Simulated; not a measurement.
# FHOSn: molecular dynamics, part 2 of 2

The plan is to follow the molecule's vibrations and see whether its bonds hold. The start is relaxed first. Runs: 250 steps of 0.5 fs under a Nosé-Hoover thermostat at 400 K; 250 steps of 1 fs under a Nosé-Hoover thermostat at 1000 K. SMILES of the start: [OH][Sn][F].

RKS PBE-D4/def2-SVP.

**8. Run 2**

250 steps of 1 fs under a Nosé-Hoover thermostat at 1000 K, from the relaxed start.

The input, input.yaml:

```yaml
crystal:
  periodic: [false, false, false]
  atoms:
    - { symbol: O, position_ang: [-0.384549, 0.776305, -0.445012] }
    - { symbol: Sn, position_ang: [-0.052054, -1.065775, 0.323928] }
    - { symbol: F, position_ang: [1.76362, -0.615377, 0.951922] }
    - { symbol: H, position_ang: [-1.271517, 0.844548, -0.851038] }
basis:
  gaussian: { orbitals: def2-SVP }
hamiltonian:
  xc: pbe
  dispersion: d4
md:
  timestep: 1.0
  n_steps: 250
  ensemble: nvt_nose_hoover
  temperature: 1000.0
  initial_velocities: maxwell_boltzmann
  seed: 733587
```

Launch:

```bash
$ dft run input.yaml --threads 1 --pin off --max-ram 2048MiB --backend cpu --events-out ev --progress --plain --runs-dir out
```

The program printed (excerpt; [...] marks lines left out):

```text
Warning: RAYON_NUM_THREADS=1 ignored (pool sized by the plan → 1); use --threads N
[...]
Functional definition: PBE
[...]
640 factors; their error is unknown
[...]
mean field -10604.63374542 eV, -389.7131020653 hartree, gradient 3.7e-5 eV, S^2 0.000000; 0 other end points of the search recorded, 0 dependent functions left out
[...]
reference -10604.63377565 eV, -389.7131031762 hartree; 20, 20 occupied and 39, 39 virtual orbitals, 640 factors
md step     0: t =     0.00 fs  T =  1000.0 K  F+E_penalty+E_count = -10604.69462141 eV  E_kin = 0.258520 eV  conserved = -10604.43610141 eV  (25 SCF iters)
[...]
md step    18: t =    18.00 fs  T =   580.0 K  F+E_penalty+E_count = -10604.58416324 eV  E_kin = 0.149950 eV  conserved = -10604.43526156 eV  (24 SCF iters, 3 dispersion substeps)
[...]
md step    36: t =    36.00 fs  T =   439.6 K  F+E_penalty+E_count = -10604.53899400 eV  E_kin = 0.113652 eV  conserved = -10604.43448609 eV  (25 SCF iters, 3 dispersion substeps)
[...]
md step    54: t =    54.00 fs  T =   871.3 K  F+E_penalty+E_count = -10604.64137864 eV  E_kin = 0.225255 eV  conserved = -10604.43346815 eV  (24 SCF iters, 3 dispersion substeps)
[...]
md step    71: t =    71.00 fs  T =   316.4 K  F+E_penalty+E_count = -10604.48134905 eV  E_kin = 0.081786 eV  conserved = -10604.43543597 eV  (24 SCF iters, 3 dispersion substeps)
md step    72: t =    72.00 fs  T =   262.1 K  F+E_penalty+E_count = -10604.46263860 eV  E_kin = 0.067750 eV  conserved = -10604.43136692 eV  (24 SCF iters, 3 dispersion substeps)
```

**9. More of the same log: dynamics from the start**

The log, continued (excerpt; [...] marks lines left out):

```text
md step    73: t =    73.00 fs  T =   139.5 K  F+E_penalty+E_count = -10604.42606243 eV  E_kin = 0.036056 eV  conserved = -10604.42691477 eV  (25 SCF iters, 3 dispersion substeps)
[...]
md step    95: t =    95.00 fs  T =   400.4 K  F+E_penalty+E_count = -10604.45746583 eV  E_kin = 0.103524 eV  conserved = -10604.43111473 eV  (24 SCF iters, 3 dispersion substeps)
[...]
md step   117: t =   117.00 fs  T =  1223.5 K  F+E_penalty+E_count = -10604.62238164 eV  E_kin = 0.316294 eV  conserved = -10604.42742668 eV  (24 SCF iters, 3 dispersion substeps)
[...]
md step   139: t =   139.00 fs  T =  1522.5 K  F+E_penalty+E_count = -10604.64365054 eV  E_kin = 0.393599 eV  conserved = -10604.43606968 eV  (24 SCF iters, 3 dispersion substeps)
[...]
md step   161: t =   161.00 fs  T =   506.8 K  F+E_penalty+E_count = -10604.29645220 eV  E_kin = 0.131024 eV  conserved = -10604.43047955 eV  (24 SCF iters, 3 dispersion substeps)
md step   162: t =   162.00 fs  T =   223.0 K  F+E_penalty+E_count = -10604.21255029 eV  E_kin = 0.057655 eV  conserved = -10604.42132806 eV  (25 SCF iters, 3 dispersion substeps)
```

**10. The output, continued: dynamics from the start**

The log, continued (excerpt; [...] marks lines left out):

```text
md step   163: t =   163.00 fs  T =   125.2 K  F+E_penalty+E_count = -10604.18376309 eV  E_kin = 0.032356 eV  conserved = -10604.41849944 eV  (25 SCF iters, 3 dispersion substeps)
[...]
md step   182: t =   182.00 fs  T =  1387.2 K  F+E_penalty+E_count = -10604.43004785 eV  E_kin = 0.358632 eV  conserved = -10604.42221597 eV  (25 SCF iters, 5 dispersion substeps)
[...]
md step   201: t =   201.00 fs  T =  2321.7 K  F+E_penalty+E_count = -10604.63061942 eV  E_kin = 0.600196 eV  conserved = -10604.43004272 eV  (24 SCF iters, 5 dispersion substeps)
[...]
md step   220: t =   220.00 fs  T =   653.5 K  F+E_penalty+E_count = -10604.17114540 eV  E_kin = 0.168932 eV  conserved = -10604.43492614 eV  (27 SCF iters, 5 dispersion substeps)
[...]
md step   249: t =   249.00 fs  T =   214.0 K  F+E_penalty+E_count = -10604.00909643 eV  E_kin = 0.055316 eV  conserved = -10604.41298673 eV  (25 SCF iters, 5 dispersion substeps)
[...]
md step   250: t =   250.00 fs  T =   735.4 K  F+E_penalty+E_count = -10604.16593896 eV  E_kin = 0.190118 eV  conserved = -10604.43514120 eV  (27 SCF iters, 5 dispersion substeps)
Total energy: -10604.16596982 eV, -389.6959116289 hartree
Atom 0 at    -0.407413     0.842609    -0.471498 Å, force     1.444031    -1.038835     1.035231 eV/Å
Atom 1 at    -0.026691    -1.068793     0.335864 Å, force    -5.670833    -0.361802    -2.327471 eV/Å
Atom 2 at     1.623332    -0.652042     0.902977 Å, force     5.408088     1.419450     1.862478 eV/Å
Atom 3 at    -1.251507     0.838687    -0.913867 Å, force    -1.181286    -0.018813    -0.570238 eV/Å
Dipole moment:    -0.498782    -0.429513    -0.091326 e Å
```

Run time: 6.6 min. Hardware: 1 thread of Intel Xeon at 2.50GHz (Skylake/Cascade Lake), shared host; peak memory 0.11 GiB.

**11. What the atoms did**

The trajectory, every 10 steps (energies from step 0):

```csv
time (fs),T (K),potential energy change (meV/atom),conserved energy change (meV/atom)
0.0,1000,0.0,0.00
10.0,224,51.5,1.33
20.0,513,34.0,2.07
30.0,640,26.7,1.77
40.0,273,50.0,0.57
50.0,568,31.6,0.33
60.0,781,23.3,2.68
70.0,157,64.9,1.56
80.0,1020,10.2,0.00
90.0,796,31.9,1.28
100.0,54,84.2,2.74
110.0,627,50.1,2.58
120.0,1321,13.7,0.86
130.0,416,77.7,0.29
140.0,1315,30.6,2.96
150.0,770,80.1,4.49
160.0,505,97.8,0.04
170.0,1359,50.5,1.89
180.0,1588,51.8,4.03
190.0,116,153.9,5.13
200.0,1923,43.3,4.09
210.0,1469,77.3,1.61
220.0,653,130.9,0.29
230.0,1177,105.9,6.86
240.0,2018,53.0,4.69
250.0,735,132.2,0.24
```

time (fs), T (K) and a bar:
```
      0.0       1000 ##############
     11.0         44 
     22.0        863 ############
     33.0        435 ######
     43.0         65 
     54.0        871 #############
     65.0        409 ######
     76.0        653 #########
     87.0        774 ###########
     98.0        412 ######
    109.0        466 ######
    120.0       1321 ###################
    130.0        416 ######
    141.0       1297 ###################
    152.0        960 ##############
    163.0        125 #
    174.0       2013 ##############################
    185.0        564 ########
    196.0       1833 ###########################
    207.0       1448 #####################
    217.0        176 ##
    228.0       1436 #####################
    239.0       2027 ##############################
    250.0        735 ##########
```

Maxima of the velocity power spectrum (cm⁻¹, relative height; resolution about 270 cm⁻¹): 570 (100), 3740 (39).

**12. Snapshots as a file**

Extended XYZ, with forces in eV/Å:

```xyz
4
time_fs=31.0 T=734 dE=0.0783
O    -0.379    0.776   -0.445   -0.990    0.018   -0.372
Sn   -0.063   -1.069    0.320    1.373    0.338    0.481
F     1.830   -0.596    0.975   -1.306   -0.361   -0.448
H    -1.306    0.826   -0.822    0.922    0.005    0.338
4
time_fs=62.0 T=939 dE=0.0445
O    -0.391    0.783   -0.447    0.546   -0.153    0.285
Sn   -0.044   -1.065    0.327   -1.376   -0.181   -0.539
F     1.719   -0.628    0.936    1.284    0.351    0.444
H    -1.246    0.869   -0.892   -0.454   -0.017   -0.190
4
time_fs=94.0 T=619 dE=0.1747
O    -0.387    0.760   -0.442   -0.031    0.259   -0.089
Sn   -0.070   -1.068    0.317    1.968    0.278    0.757
F     1.879   -0.588    0.993   -1.930   -0.495   -0.668
H    -1.270    0.889   -0.840   -0.007   -0.042    0.000
4
time_fs=125.0 T=764 dE=0.2162
O    -0.390    0.802   -0.459   -0.859   -0.517   -0.120
Sn   -0.035   -1.064    0.330   -3.195   -0.441   -1.221
F     1.668   -0.643    0.921    3.184    0.796    1.089
H    -1.328    0.767   -0.804    0.870    0.161    0.252
4
time_fs=156.0 T=614 dE=0.3624
O    -0.396    0.740   -0.432   -0.976    0.974   -0.891
Sn   -0.077   -1.068    0.314    2.348    0.093    0.958
F     1.929   -0.579    1.008   -2.354   -0.575   -0.799
H    -1.216    0.984   -0.958    0.982   -0.493    0.733
4
time_fs=188.0 T=597 dE=0.4782
O    -0.392    0.829   -0.468   -1.527   -1.102   -0.224
Sn   -0.029   -1.066    0.334   -4.973   -0.518   -1.962
F     1.631   -0.650    0.907    4.949    1.232    1.706
H    -1.346    0.720   -0.816    1.550    0.389    0.480
4
time_fs=219.0 T=741 dE=0.5045
O    -0.383    0.718   -0.429   -1.208    1.458   -0.883
Sn   -0.084   -1.067    0.310    2.747   -0.407    1.338
F     1.964   -0.564    1.024   -2.590   -0.664   -0.907
H    -1.279    0.958   -0.812    1.050   -0.387    0.452
4
time_fs=250.0 T=735 dE=0.5287
O    -0.407    0.843   -0.471    1.444   -1.039    1.035
Sn   -0.027   -1.069    0.336   -5.671   -0.362   -2.328
F     1.623   -0.652    0.903    5.408    1.419    1.863
H    -1.252    0.839   -0.914   -1.181   -0.019   -0.570
```

Reading of run 2. Against a set 1000 K the second half averages 1109 K with a spread of 644 K. The conserved energy strays from its start by at most 6.86 meV/atom, 12 % of the mean kinetic energy, which is poor: the step of 1 fs is too long for the fastest motion. The bonding pattern survives the run.

**13. What came out**

The summary covers parts 1 to 2.

```
                                     quantity                                    value
                      relaxation of the start                  4 moves, 0.301 eV lower
                                run 1: length                      250 steps of 0.5 fs
      run 1: temperature, first and last step                            400 and 222 K
              run 1: temperature, second half            mean 268 K, from 107 to 470 K
         run 1: potential energy, second half  +16 meV/atom from this run's first step
run 1: largest change of the conserved energy                            0.35 meV/atom
                run 1: bonds formed or broken                                        0
                                run 2: length                        250 steps of 1 fs
      run 2: temperature, first and last step                           1000 and 735 K
              run 2: temperature, second half          mean 1109 K, from 116 to 2653 K
         run 2: potential energy, second half  +80 meV/atom from this run's first step
run 2: largest change of the conserved energy                            6.86 meV/atom
                run 2: bonds formed or broken                                        0
```

In words: Mean temperatures of the second halves: 268 K, 1109 K. No bond formed or broke in any run. 250 fs on 4 atoms is far too short and small for converged averages. The nuclei move classically, without zero-point motion, which matters most for hydrogen.
